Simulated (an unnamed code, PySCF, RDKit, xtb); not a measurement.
**[BGeH4OF2]+: from the formula to a structure**

Given the formula [BGeH4OF2]+ (charge +1) and nothing else, which arrangement of the atoms is the most stable in the gas at 298.15 K, and what are its properties?

The funnel: GFN2-xTB relaxations, single points with a density functional, relaxations at r2SCAN-D4/def2-SVP, harmonic vibrations, and a last energy at a higher level. All values are calculated.

7 further runs of the same task are left out: 7 set aside as unsound or not needed.

## Step 1: Candidates

All bonding patterns within simple valence rules are listed by program: one Lewis structure each, at most two rings and one unusual centre or charged pair. O–O, O–halogen and N–halogen bonds and N–N–N chains are not drawn. That gives 16 candidates.

c062 [OH2+][BH2-][Ge+]([F])[F]; c187 [OH2+][GeH2][B](F)F; c246 [OH2+][B-](F)(F)[GeH2+]; c252 [OH2+][Ge@H]([F])[BH]F; c306 B[OH+][GeH]([F])[F]; c409 FB(F)[OH+][GeH3]; c463 [BH2][Ge]([OH2+])([F])[F]; c489 F[BH-](F)[OH+][GeH2+]; c629 [OH2+][B@H-](F)[GeH+][F]; c631 F[BH2-][OH+][GeH+][F]; c638 FB[OH+][GeH2][F]; c675 [OH2+][B](F)[GeH2][F]; c884 [OH2+][BH][GeH]([F])[F]; c893 [BH3-][OH+][Ge+]([F])[F]; c974 [OH2+][Ge+]([F])[BH2-]F; c990 [OH2+][GeH+][BH-](F)F.

Candidates are built by distance geometry, with a force field where one applies, in up to four conformers (letters a to d). 6 starts with atoms placed at random are added, to find patterns that the rules miss.

## Step 2: First filter: tight binding

All 44 starts are relaxed the same way. One of them, c187a (enumerated, embedded by distance geometry and UFF), in full:

start.xyz

```xyz
9
c187a
B     -0.184764    -1.629076     3.310642
F     -0.934278    -2.837224     3.074403
F      0.152411    -1.240187     4.667786
Ge     0.358156    -0.471718     1.769836
O      2.143622    -0.329385     1.746007
H      2.360196     0.236736     2.530381
H      2.364058     0.214862     0.965291
H     -0.264458     0.921810     1.862480
H     -0.075897    -1.149003     0.443449
```

Started as:

```bash
$ xtb start.xyz --gfn 2 --opt --chrg 1
```

The program printed (excerpt; [...] marks lines left out):

```text
* xtb version 6.7.1
[...]
          :  # basis functions                  30          :
[...]
          :  # electrons                        30          :
[...]
          :  Hamiltonian                  GFN2-xTB          :
[...]
          :  net charge                          1          :
          :  unpaired electrons                  0          :
[...]
   *** convergence criteria satisfied after 13 iterations ***
[...]
   *** GEOMETRY OPTIMIZATION CONVERGED AFTER 29 ITERATIONS ***
[...]
   *** convergence criteria satisfied after 3 iterations ***
[...]
         ::                     SUMMARY                     ::
         :::::::::::::::::::::::::::::::::::::::::::::::::::::
         :: total energy             -18.373587896329 Eh    ::
         :: gradient norm              0.000778201783 Eh/a0 ::
         :: HOMO-LUMO gap              4.483981918495 eV    ::
         ::.................................................::
         :: SCC energy               -18.458703778094 Eh    ::
         :: -> isotropic ES            0.150633087695 Eh    ::
         :: -> anisotropic ES         -0.002861672736 Eh    ::
         :: -> anisotropic XC         -0.002880704363 Eh    ::
         :: -> dispersion             -0.003291188261 Eh    ::
         :: repulsion energy           0.085115881765 Eh    ::
         :: add. restraining           0.000000000000 Eh    ::
         :: total charge               1.000000000000 e     ::
         :::::::::::::::::::::::::::::::::::::::::::::::::::::
[...]
        15        2.0000           -0.6256531             -17.0249 (HOMO)
        16                         -0.4608698             -12.5409 (LUMO)
[...]
          | TOTAL ENERGY              -18.373587896329 Eh   |
          | GRADIENT NORM               0.000778201783 Eh/α |
          | HOMO-LUMO GAP               4.483981918495 eV   |
           -------------------------------------------------
[...]
```

Hardware: 2 threads of Intel Xeon Platinum 8259CL at 2.50GHz (Skylake/Cascade Lake), shared host.

## Step 3: What the search left

43 of the 44 relaxations converged; 8 ended on a minimum already found. 35 distinct structures remain, the lowest 22 here:

| label | start | SMILES after | spin | energy (kcal/mol) | note |
| --- | --- | --- | --- | --- | --- |
| c893d | drawn | [F][Ge].[H][H].[OH][BH][F] ‡ | singlet | -4.3 | fell apart |
| c974c | drawn | [BH2][F].[OH2][Ge][F] ‡ | singlet | -1.0 | fell apart |
| c062c | drawn | [OH2][BH2][F][Ge][F] ‡ | singlet | 0.0 | bonds changed |
| c974b | drawn | [BH2][F].[OH2][Ge][F] ‡ | singlet | 1.7 | fell apart |
| c974d | drawn | [BH2][F].[OH2][Ge][F] ‡ | singlet | 2.0 | fell apart |
| c062d | drawn | [BH2][OH2].[F][Ge][F] ‡ | singlet | 2.3 | fell apart |
| c974a | drawn | [BH2][F].[OH2][Ge][F] ‡ | singlet | 2.8 | fell apart |
| c533 | random | [F][BH][F].[H][H].[OH][Ge] ‡ | singlet | 2.8 | fell apart |
| c977 | random | [F][BH][F].[H][H].[OH][Ge] ‡ | singlet | 3.0 | fell apart |
| c062a | drawn | [OH2][BH2][F][Ge][F] ‡ | singlet | 3.4 | bonds changed |
| c893c | drawn | [BH2][OH].[FH].[F][Ge] ‡ | singlet | 9.0 | fell apart |
| c893a | drawn | [BH][OH].[F][Ge][F].[H][H] ‡ | singlet | 12.0 | fell apart |
| c990a | drawn | [F][BH][F].[OH2][GeH] ‡ | singlet | 17.7 | fell apart |
| c638a | drawn | FB[OH+][GeH2][F] | singlet | 26.2 |  |
| c629a | drawn | [F][GeH].[OH2][BH][F] ‡ | singlet | 26.3 | fell apart |
| c638b | drawn | FB[OH+][GeH2][F] | singlet | 27.6 |  |
| c409a | drawn | FB(F)[OH+][GeH3] | singlet | 29.5 |  |
| c638c | drawn | FB[OH+][GeH2][F] | singlet | 30.2 |  |
| c631a | drawn | FB[OH+][GeH2][F] | singlet | 31.9 | bonds changed |
| c489a | drawn | FBF.[OH+]=[GeH2] | singlet | 38.0 | fell apart |
| c489b | drawn | FBF.[OH+]=[GeH2] | singlet | 38.5 | fell apart |
| c629d | drawn | [F][GeH].[OH2][BH][F] ‡ | singlet | 38.6 | fell apart |

‡ marks the bonded skeleton alone, with all bonds drawn single: no Lewis structure was assigned that passes a check against the bond lengths.

## Step 4: Second filter: single points

A choice of the minima (the low ones first, few conformers of a pattern, up to a cap) and the lowest that fell apart get a single point at r2SCAN-D4/def2-SVP on the tight-binding geometry, and one at HF/STO-3G for comparison. The lowest singlets are also tried as triplets at the same geometry (label ending in t). The first, c062c:

input.yaml

```yaml
basis:
  gaussian: {orbitals: def2-SVP}
crystal:
  periodic: [false, false, false]
  atoms:
    - {symbol: B, position_ang: [0.269031, 0.893765, 1.673212]}
    - {symbol: F, position_ang: [-0.063716, -2.530740, 2.146228]}
    - {symbol: F, position_ang: [-0.928784, -0.339601, 1.263336]}
    - {symbol: Ge, position_ang: [-1.571863, -2.187558, 1.220396]}
    - {symbol: O, position_ang: [1.218457, 0.082688, 2.424858]}
    - {symbol: H, position_ang: [0.912725, -0.252662, 3.281403]}
    - {symbol: H, position_ang: [1.709108, -0.585298, 1.921486]}
    - {symbol: H, position_ang: [-0.348293, 1.624204, 2.342169]}
    - {symbol: H, position_ang: [0.662550, 1.212591, 0.621666]}
total_charge: 1
hamiltonian: {xc: {name: r2SCAN}, dispersion: d4}
scf: {lower_state_search: "off"}
output: {orbitals: {seedname: orbitals}}
```

Started as:

```bash
$ dft run input.yaml --threads 2 --pin off --max-ram 4350MiB --events-out events.jsonl --progress --plain --runs-dir runs
```

The program printed (excerpt; [...] marks lines left out):

```text
Warning: RAYON_NUM_THREADS=2 ignored (pool sized by the plan → 2); use --threads N
Functional definition: r2SCAN
  name "r2SCAN"
[...]
1176 factors; their error is unknown
[...]
mean field -64717.84097975 eV, -2378.3367886777 hartree, gradient 2.4e-6 eV, S^2 0.000000; 0 other end points of the search recorded, 0 dependent functions left out
reference -64717.84099043 eV, -2378.3367890701 hartree; 33, 33 occupied and 75, 75 virtual orbitals, 1176 factors
Total energy: -64717.87634338 eV, -2378.3380882672 hartree
Checks for a lower state left out: stability, starts, cluster_reference, orbital_swaps, neighbouring_geometries, increment
```

Wall time 2.6 s (2 threads of Intel Xeon Platinum 8259CL at 2.50GHz (Skylake/Cascade Lake), shared host).

Relative energies in kcal/mol, each column from its lowest structure that stays in one piece:

| label | SMILES | spin | GFN2-xTB | HF/STO-3G | r2SCAN-D4/def2-SVP |
| --- | --- | --- | --- | --- | --- |
| c409a | FB(F)[OH+][GeH3] | singlet | 29.5 | 0.0 | 0.0 |
| c638a | FB[OH+][GeH2][F] | singlet | 26.2 | 36.2 | 23.1 |
| c638b | FB[OH+][GeH2][F] | singlet | 27.6 | 36.9 | 24.6 |
| c893d | [F][Ge].[H][H].[OH][BH][F] ‡ | singlet | -4.3 | 88.7 | 36.7 |
| c062a | [OH2][BH2][F][Ge][F] ‡ | singlet | 3.4 | 80.2 | 44.0 |
| c062c | [OH2][BH2][F][Ge][F] ‡ | singlet | 0.0 | 91.7 | 45.9 |
| c409at | FB(F)[OH+][GeH3] | triplet | – | – | 146.1 |
| c638at | FB[OH+][GeH2][F] | triplet | – | – | 179.0 |

‡ marks the bonded skeleton alone, with all bonds drawn single: no Lewis structure was assigned that passes a check against the bond lengths.

## Step 5: Patterns that tight binding lost

Some ordinary bonding patterns rearranged or fell apart under GFN2-xTB. Their starts are relaxed at r2SCAN-D4/def2-SVP instead (label ending in r). The first, c884ar:

input.yaml

```yaml
crystal:
  periodic: [false, false, false]
  atoms:
    - {symbol: B, position_ang: [0.185912, -0.619569, -0.741586]}
    - {symbol: F, position_ang: [2.595453, -0.067282, -2.622218]}
    - {symbol: F, position_ang: [-0.051135, 0.676417, -3.503537]}
    - {symbol: Ge, position_ang: [1.032796, 0.583467, -2.110060]}
    - {symbol: O, position_ang: [-0.076936, -2.034715, -1.086731]}
    - {symbol: H, position_ang: [-1.069506, -2.125521, -0.923543]}
    - {symbol: H, position_ang: [0.378414, -2.569148, -0.456420]}
    - {symbol: H, position_ang: [0.010770, -0.231299, 0.305844]}
    - {symbol: H, position_ang: [1.275016, 1.968552, -1.525298]}
basis:
  gaussian: {orbitals: def2-SVP}
total_charge: 1
hamiltonian: {xc: {name: r2SCAN}, dispersion: d4}
scf: {lower_state_search: "off"}
relax: {f_tol: 0.01}
output: {orbitals: {seedname: orbitals}}
```

Started as:

```bash
$ dft run input.yaml --threads 2 --pin off --max-ram 4350MiB --events-out events.jsonl --progress --plain --runs-dir runs
```

The program printed (excerpt; [...] marks lines left out):

```text
Warning: RAYON_NUM_THREADS=2 ignored (pool sized by the plan → 2); use --threads N
[...]
[... 2 set-up lines as earlier in the session ...]
[...]
1176 factors; their error is unknown
[...]
mean field -64715.40688201 eV, -2378.2473372356 hartree, gradient 1.9e-6 eV, S^2 0.000000; 0 other end points of the search recorded, 0 dependent functions left out
[...]
reference -64715.40689165 eV, -2378.2473375899 hartree; 33, 33 occupied and 75, 75 virtual orbitals, 1176 factors
[...]
Atom 5 at    -0.407025    -1.171864    -2.416820 Å, force     0.001043     0.002015    -0.000562 eV/Å
Atom 6 at    -0.625453    -2.417029    -0.420580 Å, force    -0.000346    -0.000420     0.001529 eV/Å
Atom 7 at     0.835189    -0.793644     0.858458 Å, force     0.000559    -0.000687     0.000080 eV/Å
Atom 8 at     0.718342     2.030084    -2.204602 Å, force    -0.001858    -0.000160     0.000845 eV/Å
Dipole moment:    -0.779468    -0.428294     0.775796 e Å
Checks for a lower state left out: stability, starts, cluster_reference, orbital_swaps, neighbouring_geometries, increment
```

It took 67 s on 2 threads of Intel Xeon Platinum 8259CL at 2.50GHz (Skylake/Cascade Lake), shared host.

Energies at r2SCAN-D4/def2-SVP after that relaxation, from the lowest structure of the screen (which was not relaxed at this level):

| label | SMILES | spin | energy (kcal/mol) |
| --- | --- | --- | --- |
| c884ar | O[BH][Ge@@H]([F])[FH+] | singlet | 56.4 |

(Continued in part 2 of 3.)
